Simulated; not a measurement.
# FrBr (CsCl type): response to moved atoms and strain

How does FrBr (CsCl type) push back when it is distorted? Each run changes the relaxed cell in one way. The cell was built by placing the elements on the sites of a structure type; the runs don't test whether it is the stable form.

Program: an electronic-structure code. Level of theory: DFT r²SCAN, scalar-relativistic, plane waves, PAW. These are calculated values, not measurements.

### Step 1. Starting point

It takes space group Pm-3m (No. 221, cubic). Conventional cell: a = 4.408 Å, b = 4.408 Å, c = 4.408 Å, α = 90.00°, β = 90.00°, γ = 90.00°. Around Fr (site symmetry m-3m) lie 8 Br at 3.82 Å. Around Br (site symmetry m-3m) lie 8 Fr at 3.82 Å.

Coordinates:

```
Fr Br
1.0
     4.40806    0.00000    0.00000
     0.00000    4.40806    0.00000
     0.00000    0.00000    4.40806
Fr Br
1 1
Direct
  0.00000 0.00000 0.00000
  0.50000 0.50000 0.50000
```

This cell comes from an earlier session at r²SCAN: 42.826 Å³/atom at 0.01 GPa, on a 6×6×6 mesh.

The changes: atom 1 (Fr) moved 0.12 Å along x; strain e5 = -0.01, atoms carried along; all atoms moved at random (σ = 0.03 Å), cell strained at random (1 %).

### Step 2. Atom 1 (Fr) moved 0.12 Å along x

input.yaml

```yaml
crystal:
  lattice:
    - [4.4080572136, 0.0, 0.0]
    - [0.0, 4.4080572136, 0.0]
    - [0.0, 0.0, 4.4080572136]
  atoms:
    - { symbol: Fr, position: [0.0272228772, 0.0, 0.0] }
    - { symbol: Br, position: [0.5, 0.5, 0.5] }
basis:
  ecutwfc: 600
  ecutrho_ratio: 5
kpoints:
  mp_grid: { grid: [6, 6, 6] }
hamiltonian:
  xc: r2scan
scf:
  occupations: { method: gaussian, width: 0.05 }
output:
  forces: true
  stress: true
  eigenvalues: true
```

The log of the run, shortened:

```text
Warning: RAYON_NUM_THREADS=2 ignored (pool sized by the plan → 2); use --threads N
[...]
Pseudopotentials: kind: paw
Pseudopotential: Fr, paw, valence charge 19, recommended cutoff 480 eV (normal), Fr.paw
Pseudopotential: Br, paw, valence charge 7, recommended cutoff 500 eV (meta_gga), Br.paw
Functional definition: r2SCAN
[...]
Crystal: 2 atoms, lattice volume = 85.653 Å³
Basis set: ecut = 600 eV, 2897 PW (Γ), exchange–correlation on 160×160×160 points (64 copies of the dense FFT grid, shifted against one another)
Bands: 17, of which v1, the nominal top of the filled ones, is band 13 counted from 1 (12 counted from 0)
Symmetry: 8 space group operations
Space group: P4mm (ITA 99), of the structure as read, at distance tolerance 4.4e-5 Å
k-points: 40 of 216 (time reversal used)
[...]
SCF iter   1: F=—  HF=-17522.166922 eV  |F-HF|=—  |Δ(HF+E_count)|=         —  Δρ=3.54e-2  dr2=2.43e0  dr2_τ=1.51e-2  ethr=3.10e-3  ⟨swp⟩=6.5  Hψ=3983  notcnv=0
[...]
SCF iter   7: F=-17521.149251 eV  HF=-17521.149251 eV  |F-HF|=1.30e-8  |Δ(HF+E_count)|=   1.17e-6  Δρ=3.13e-6  dr2=8.17e-9  dr2_τ=8.21e-10  ethr=3.85e-10  ⟨swp⟩=7.8  Hψ=4221  notcnv=0
[...]
SCF converged after 7 iterations
Free energy (F): -17521.149251 eV
[...]
E sigma→0 (E₀):  -17521.149251 eV
Fermi energy:    6.111062 eV
[...]
--- Forces (eV/Å), atoms counted from 1 ---
  atom   1  Fr    -0.10216939    -0.00000000     0.00000000
  atom   2  Br     0.10216780     0.00000000     0.00000000
[...]
--- Stress (GPa, compression-positive) ---
        0.049904      -0.000000       0.000000
       -0.000000       0.078246       0.000000
        0.000000       0.000000       0.078246
  P = ⅓ Tr σ = 0.0688 GPa (0.688 kbar)
--- Band table (eV; the first three rows and the last of 40) ---
  k-point 0: bands = ["-47.8456", "-47.8450", "-47.8420", "-47.8420", "-47.8415", "-18.4433", "-8.9288", "-1.6342", "-1.6342", "-1.6313", "3.8104", "3.8195", "3.8195", "8.4022", "9.3481", "9.3788", "14.1033"]
[...]
```

Run time: 8.5 s. Hardware: 2 threads of an Arm CPU, shared host; peak memory 0.69 GiB.

This gives: volume 42.826 Å³/atom, pressure 0.07 GPa, gap on the mesh 4.58 eV.

Forces on the atoms, as numbers:

```tsv
atom	x (eV/Å)	y (eV/Å)	z (eV/Å)
Fr1	-0.102	0.000	0.000
Br2	0.102	0.000	0.000
```

### Step 3. Strain e5 = -0.01, atoms carried along

input.yaml

```yaml
crystal:
  lattice:
    - [4.4080572136, 0.0, -0.0220402861]
    - [0.0, 4.4080572136, 0.0]
    - [-0.0220402861, 0.0, 4.4080572136]
  atoms:
    - { symbol: Fr, position: [0.0, 0.0, 0.0] }
    - { symbol: Br, position: [0.5, 0.5, 0.5] }
basis:
  ecutwfc: 600
  ecutrho_ratio: 5
kpoints:
  mp_grid: { grid: [6, 6, 6] }
hamiltonian:
  xc: r2scan
scf:
  occupations: { method: gaussian, width: 0.05 }
output:
  forces: true
  stress: true
  eigenvalues: true
```

The log of the run, shortened:

```text
Warning: RAYON_NUM_THREADS=2 ignored (pool sized by the plan → 2); use --threads N
[...]
[... 4 set-up lines as earlier in the session ...]
[...]
Crystal: 2 atoms, lattice volume = 85.651 Å³
Basis set: ecut = 600 eV, 2897 PW (Γ), exchange–correlation on 160×160×160 points (64 copies of the dense FFT grid, shifted against one another)
Bands: 17, of which v1, the nominal top of the filled ones, is band 13 counted from 1 (12 counted from 0)
[... 1 set-up line as earlier in the session ...]
Space group: Cmmm (ITA 65), of the structure as read, at distance tolerance 4.4e-5 Å
k-points: 52 of 216
[...]
SCF iter   1: F=—  HF=-17522.172730 eV  |F-HF|=—  |Δ(HF+E_count)|=         —  Δρ=3.54e-2  dr2=2.43e0  dr2_τ=1.52e-2  ethr=3.10e-3  ⟨swp⟩=6.5  Hψ=5176  notcnv=0
[...]
SCF iter   7: F=-17521.155141 eV  HF=-17521.155141 eV  |F-HF|=1.30e-8  |Δ(HF+E_count)|=   1.17e-6  Δρ=3.14e-6  dr2=8.18e-9  dr2_τ=8.74e-10  ethr=3.85e-10  ⟨swp⟩=8.1  Hψ=5465  notcnv=0
[...]
SCF converged after 7 iterations
Free energy (F): -17521.155141 eV
[...]
E sigma→0 (E₀):  -17521.155141 eV
Fermi energy:    6.114595 eV
[...]
--- Forces (eV/Å), atoms counted from 1 ---
  atom   1  Fr    -0.00000000     0.00000000     0.00000000
  atom   2  Br     0.00000000    -0.00000000     0.00000000
[...]
--- Stress (GPa, compression-positive) ---
        0.011002      -0.000000       0.080862
       -0.000000       0.011525       0.000000
        0.080862       0.000000       0.011002
  P = ⅓ Tr σ = 0.0112 GPa (0.112 kbar)
--- Band table (eV; the first three rows and the last of 52) ---
  k-point 0: bands = ["-47.8497", "-47.8496", "-47.8467", "-47.8460", "-47.8454", "-18.4466", "-8.9248", "-1.6404", "-1.6355", "-1.6306", "3.8173", "3.8219", "3.8266", "8.4026", "9.3511", "9.3517", "14.0803"]
[...]
```

It took 7.2 s on 2 threads of an Arm CPU, shared host; peak memory 0.79 GiB.

Read off: volume 42.825 Å³/atom, pressure 0.01 GPa, mesh gap 4.58 eV.

### Step 4. All atoms moved at random (σ = 0.03 Å), cell strained at random (1 %)

input.yaml

```yaml
crystal:
  lattice:
    - [4.4167609933, 0.0075773877, 0.0445573755]
    - [0.0075773877, 4.44007611, -0.0163740832]
    - [0.0445573755, -0.0163740832, 4.4130481539]
  atoms:
    - { symbol: Fr, position: [-0.0004587941, 0.0065351662, -0.0014337395] }
    - { symbol: Br, position: [0.5004587941, 0.4934648338, 0.5014337395] }
basis:
  ecutwfc: 600
  ecutrho_ratio: 5
kpoints:
  mp_grid: { grid: [6, 6, 6] }
hamiltonian:
  xc: r2scan
scf:
  occupations: { method: gaussian, width: 0.05 }
output:
  forces: true
  stress: true
  eigenvalues: true
```

The log of the run, shortened:

```text
Warning: RAYON_NUM_THREADS=2 ignored (pool sized by the plan → 2); use --threads N
[...]
[... 4 set-up lines as earlier in the session ...]
[...]
Crystal: 2 atoms, lattice volume = 86.533 Å³
Basis set: ecut = 600 eV, 2907 PW (Γ), exchange–correlation on 160×160×160 points (64 copies of the dense FFT grid, shifted against one another)
Bands: 17, of which v1, the nominal top of the filled ones, is band 13 counted from 1 (12 counted from 0)
Symmetry: 1 space group operations
Space group: P1 (ITA 1), of the structure as read, at distance tolerance 4.4e-5 Å
k-points: 112 of 216 (time reversal used)
[...]
SCF iter   1: F=—  HF=-17522.171648 eV  |F-HF|=—  |Δ(HF+E_count)|=         —  Δρ=3.53e-2  dr2=2.43e0  dr2_τ=1.53e-2  ethr=3.10e-3  ⟨swp⟩=6.5  Hψ=11116  notcnv=0
[...]
SCF iter   7: F=-17521.152488 eV  HF=-17521.152488 eV  |F-HF|=1.31e-8  |Δ(HF+E_count)|=   1.19e-6  Δρ=3.16e-6  dr2=8.59e-9  dr2_τ=8.78e-10  ethr=3.85e-10  ⟨swp⟩=8.0  Hψ=11828  notcnv=0
[...]
SCF converged after 7 iterations
Free energy (F): -17521.152488 eV
[...]
E sigma→0 (E₀):  -17521.152488 eV
Fermi energy:    6.003708 eV
[...]
--- Forces (eV/Å), atoms counted from 1 ---
  atom   1  Fr     0.00321352    -0.04625501     0.00766027
  atom   2  Br    -0.00320804     0.04626383    -0.00764878
[...]
--- Stress (GPa, compression-positive) ---
       -0.085464      -0.035372      -0.153771
       -0.035372      -0.198009       0.054212
       -0.153771       0.054212      -0.068341
  P = ⅓ Tr σ = -0.1173 GPa (-1.173 kbar)
--- Band table (eV; the first three rows and the last of 112) ---
  k-point 0: bands = ["-47.9651", "-47.9647", "-47.9621", "-47.9610", "-47.9594", "-18.5574", "-9.0089", "-1.7607", "-1.7524", "-1.7356", "3.7087", "3.7201", "3.7377", "8.2697", "9.2610", "9.2730", "13.8987"]
[...]
```

Wall time 23 s (2 threads of an Arm CPU, shared host); peak memory 0.78 GiB.

Read off: volume 43.266 Å³/atom, pressure -0.12 GPa, mesh gap 4.53 eV.

Forces on the atoms, as numbers:

```tsv
atom	x (eV/Å)	y (eV/Å)	z (eV/Å)
Fr1	0.003	-0.046	0.008
Br2	-0.003	0.046	-0.008
```

### Step 5. Results

| change | change of free energy (meV/atom) | largest force (eV/Å) | largest change of stress (GPa) |
| --- | --- | --- | --- |
| atom 1 (Fr) moved 0.12 Å along x | 3.06 | 0.102 | 0.07 |
| strain e5 = -0.01, atoms carried along | 0.11 | 0.000 | 0.08 |
| all atoms moved at random (σ = 0.03 Å), cell strained at random (1 %) | 1.44 | 0.047 | 0.21 |

Moving atom 1 by 0.12 Å meets a restoring force of 0.102 eV/Å along the move, a force constant of about 0.9 eV/Å². The strain e5 = -0.01 changes that stress component by +0.08 GPa (compression positive), a ratio of 8 GPa; that is a secant over a finite strain with the atoms carried along, not the elastic constant. No change lowers the energy by more than 0.5 meV/atom; other distortions weren't tried. Spin–orbit coupling is left out, though the cell holds Fr; in elements this heavy it can shift levels and gaps by tenths of an eV.

The gaps are Kohn-Sham values of a semilocal functional, not quasiparticle or optical gaps. Such gaps usually fall short of the measured ones.
